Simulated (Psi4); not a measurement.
# UMP2/aug-cc-pVDZ (density fitting, density fitting for correlation, sweep point 4) run of CH6ClSi2 (SMILES C[Si]([SiH3])Cl)

Aim: the vertical ionisation energy of CH6ClSi2 at UMP2/aug-cc-pVDZ (density fitting, density fitting for correlation, sweep point 4), from 2 runs. The job is set up through a Python script.

Program for the calculation: Psi4 1.11.

### Step 1. The structure to begin with

CH6ClSi2 has 10 atoms, charge 0, and is taken as a doublet. As SMILES, `C[Si]([SiH3])Cl`. The shape is that of a PBE0-D4/def2-TZVP optimisation.

Bond lengths: C1–Si2 1.872 Å, Si2–Si3 2.338 Å, Si2–Cl4 2.073 Å, C1–H5 1.093 Å, C1–H6 1.094 Å, C1–H7 1.092 Å, Si3–H8 1.485 Å, Si3–H9 1.490 Å, Si3–H10 1.489 Å. Some angles: C1–Si2–Si3 115.2°, C1–Si2–Cl4 108.2°, Si3–Si2–Cl4 108.6°, Si2–C1–H5 110.0°, Si2–C1–H6 110.4°, Si2–C1–H7 110.6°, Si2–Si3–H8 109.0°, Si2–Si3–H9 112.4°, Si2–Si3–H10 108.4°, H5–C1–H6 108.7°.

### Step 2. The energy at UMP2/aug-cc-pVDZ (density fitting, density fitting for correlation, sweep point 4)

The input, calc.py:

```python
import psi4

psi4.set_memory(1600000000)
psi4.set_num_threads(1)
psi4.core.set_output_file('ch6clsi2.out', False)

geom = psi4.geometry("""
0 2
C     -0.817600     1.375900    -0.759000
Si    -0.393400    -0.447400    -0.745400
Si     1.253500    -1.073900     0.791400
Cl    -2.123100    -1.512600    -0.330000
H      0.078700     1.966200    -0.965000
H     -1.223500     1.680800     0.209700
H     -1.561600     1.592100    -1.528300
H      1.490500    -2.535600     0.676400
H      0.871400    -0.750900     2.195100
H      2.508200    -0.345800     0.457800
symmetry c1
""")

psi4.set_options({
    'basis': 'aug-cc-pVDZ',
    'reference': 'uhf',
    'puream': True,
    'scf_type': 'df',
    'num_frozen_docc': 16,
    'maxiter': 100,
})

e_tot, wfn = psi4.energy('mp2', return_wfn=True)
print('E =', round(e_tot, 9))
```

Command:

```
$ python calc.py
```

ch6clsi2.out:

```text
[...]
  Running in c1 symmetry.
[...]
  Nuclear repulsion =  257.389575034731365
[...]
  Multiplicity = 2
[...]
  Nalpha       = 29
  Nbeta        = 28
[...]
    Number of basis functions: 158
[...]
   @DF-UHF iter   1: -1078.63107185027411   -5.63059e-01   2.55489e-03 DIIS/ADIIS
[...]
   @DF-UHF iter  14: -1078.75911886488666   -1.72804e-11   4.72590e-09 DIIS
[...]
   @S^2 Observed:                7.571405859E-01
[...]
    Orbital Energies [Eh]
    ---------------------
    Alpha Occupied:
       1A   -104.822771     2A    -68.825499     3A    -68.788974
       4A    -11.233988     5A    -10.550704     6A     -8.018139
       7A     -8.016042     8A     -8.015193     9A     -6.171304
      10A     -6.137943    11A     -4.282281    12A     -4.274704
      13A     -4.272930    14A     -4.244283    15A     -4.243620
      16A     -4.243280    17A     -1.096081    18A     -0.965961
      19A     -0.750605    20A     -0.653708    21A     -0.581225
      22A     -0.578852    23A     -0.513264    24A     -0.497789
      25A     -0.489202    26A     -0.480209    27A     -0.474669
      28A     -0.410632    29A     -0.317283
    Alpha Virtual:
[...]
  @DF-UHF Final Energy: -1078.75911886488666
   => Energetics <=
    Nuclear Repulsion Energy =            257.3895750347313651
    One-Electron Energy =               -2004.8836092438068590
    Two-Electron Energy =                 668.7349153441888348
    Total Energy =                      -1078.7591188648866591
  UHF NO Occupations:
  HONO-2 :   27  A 1.9996946
  HONO-1 :   28  A 1.9971800
[...]
 Multipole Moments:
 ------------------------------------------------------------------------------------
     Multipole            Electronic (a.u.)      Nuclear  (a.u.)        Total (a.u.)
 ------------------------------------------------------------------------------------
 L = 1.  Multiply by 2.5417464519 to convert [e a0] to [Debye]
 Dipole X            :         -6.0617614            6.5122383            0.4504769
 Dipole Y            :         -5.5841460            6.2305692            0.6464232
 Dipole Z            :         -2.1501424            2.0819092           -0.0682332
 Magnitude           :                                                    0.7908528
[...]
```

On the terminal:

```text
E = -1079.247638394
```

It took 8.4 s on 1 thread of AMD EPYC 7R43 (Zen 3), shared host; peak memory 0.38 GiB.

### Step 3. The singlet cation

The input, job.py:

```python
import psi4

psi4.set_memory('1600 MB')
psi4.set_num_threads(1)
psi4.set_output_file('ch6clsi2.out', False)

mol = psi4.geometry("""
1 1
C     -0.817600     1.375900    -0.759000
Si    -0.393400    -0.447400    -0.745400
Si     1.253500    -1.073900     0.791400
Cl    -2.123100    -1.512600    -0.330000
H      0.078700     1.966200    -0.965000
H     -1.223500     1.680800     0.209700
H     -1.561600     1.592100    -1.528300
H      1.490500    -2.535600     0.676400
H      0.871400    -0.750900     2.195100
H      2.508200    -0.345800     0.457800
symmetry c1
""")

psi4.set_options(dict(puream=True, scf_type='df', num_frozen_docc=16))

result, w = psi4.energy("mp2/aug-cc-pVDZ", molecule=mol, return_wfn=True)
print('E =', round(result, 9))
for k, v in sorted(psi4.core.scalar_variables().items()):
    print(f'{k:45s} {v:18.10f}')
```

Command:

```
$ python job.py
```

ch6clsi2.out:

```text
[...]
  Running in c1 symmetry.
[...]
  Nuclear repulsion =  257.389575034731365
[...]
  Multiplicity = 1
[...]
  Nalpha       = 28
  Nbeta        = 28
[...]
    Number of basis functions: 158
[...]
   @DF-RHF iter   1: -1078.34299423422340   -2.74981e-01   2.60442e-03 DIIS/ADIIS
[...]
   @DF-RHF iter  12: -1078.48088799916241   -4.77485e-11   9.46327e-09 DIIS
[...]
    Orbital Energies [Eh]
    ---------------------
    Doubly Occupied:
       1A   -105.037265     2A    -69.099281     3A    -68.982789
       4A    -11.430776     5A    -10.762800     6A     -8.229780
       7A     -8.227435     8A     -8.226852     9A     -6.438983
      10A     -6.331131    11A     -4.544376    12A     -4.542608
      13A     -4.541137    14A     -4.437622    15A     -4.436325
      16A     -4.436289    17A     -1.297352    18A     -1.158182
      19A     -0.936431    20A     -0.838298    21A     -0.767868
      22A     -0.764051    23A     -0.709473    24A     -0.678491
      25A     -0.673694    26A     -0.657887    27A     -0.655592
      28A     -0.606770
[...]
  @DF-RHF Final Energy: -1078.48088799916241
   => Energetics <=
    Nuclear Repulsion Energy =            257.3895750347313651
    One-Electron Energy =               -1992.8418536305291582
    Two-Electron Energy =                 656.9713905966355014
    Total Energy =                      -1078.4808879991624053
[...]
 Multipole Moments:
 ------------------------------------------------------------------------------------
     Multipole            Electronic (a.u.)      Nuclear  (a.u.)        Total (a.u.)
 ------------------------------------------------------------------------------------
 L = 1.  Multiply by 2.5417464519 to convert [e a0] to [Debye]
 Dipole X            :         -5.5779575            6.5122383            0.9342808
 Dipole Y            :         -5.3027235            6.2305692            0.9278457
 Dipole Z            :         -2.7322368            2.0819092           -0.6503276
 Magnitude           :                                                    1.4685722
[...]
```

On the terminal:

```text
E = -1078.964875795
CURRENT CORRELATION ENERGY                         -0.4839877962
CURRENT ENERGY                                  -1078.9648757954
CURRENT REFERENCE ENERGY                        -1078.4808879992
CUSTOM SCS-MP2 CORRELATION ENERGY                  -0.4888093204
CUSTOM SCS-MP2 TOTAL ENERGY                     -1078.9696973196
DD SOLVATION ENERGY                                 0.0000000000
HF KINETIC ENERGY                                1078.2594194761
HF POTENTIAL ENERGY                             -2156.7403074752
HF TOTAL ENERGY                                 -1078.4808879992
HF VIRIAL RATIO                                     2.0002053945
MP2 CORRELATION ENERGY                             -0.4839877962
MP2 DOUBLES ENERGY                                 -0.4839877962
MP2 OPPOSITE-SPIN CORRELATION ENERGY               -0.3778616019
MP2 SAME-SPIN CORRELATION ENERGY                   -0.1061261943
MP2 SINGLES ENERGY                                 -0.0000000000
MP2 TOTAL ENERGY                                -1078.9648757954
NUCLEAR REPULSION ENERGY                          257.3895750347
ONE-ELECTRON ENERGY                             -1992.8418536305
PCM POLARIZATION ENERGY                             0.0000000000
PE ENERGY                                           0.0000000000
SCF ITERATION ENERGY                            -1078.4808879992
SCF ITERATIONS                                     12.0000000000
SCF TOTAL ENERGY                                -1078.4808879992
SCS-MP2 CORRELATION ENERGY                         -0.4888093204
SCS-MP2 TOTAL ENERGY                            -1078.9696973196
TWO-ELECTRON ENERGY                               656.9713905966
```

Wall time 6.3 s (1 thread of AMD EPYC 7R43 (Zen 3), shared host); peak memory 0.37 GiB.

### Step 4. What came out

Level: UMP2/aug-cc-pVDZ (density fitting, density fitting for correlation, sweep point 4), 16 core orbitals frozen.

```
                                                                    quantity           value
                                              doublet CH6ClSi2: total energy  -1079.24764 Eh
doublet CH6ClSi2: HOMO energy (Hartree–Fock orbitals) (highest over α and β)        -8.63 eV
 doublet CH6ClSi2: LUMO energy (Hartree–Fock orbitals) (lowest over α and β)         0.61 eV
              doublet CH6ClSi2: correlation energy (16 core orbitals frozen)      -488.5 mEh
                         doublet CH6ClSi2: ⟨S²⟩ of the reference determinant           0.757
                                                singlet cation: total energy  -1078.96488 Eh
                         singlet cation: HOMO energy (Hartree–Fock orbitals)       -16.51 eV
                         singlet cation: LUMO energy (Hartree–Fock orbitals)        -6.45 eV
                       singlet cation: HOMO–LUMO gap (Hartree–Fock orbitals)        10.06 eV
                singlet cation: correlation energy (16 core orbitals frozen)      -484.0 mEh
                          vertical ionisation energy (to the singlet cation)        7.694 eV
```

**Reading.** Removing an electron at fixed nuclei costs 7.69 eV (742 kJ/mol). Only the singlet of the ionised species was computed; a triplet could lie lower.
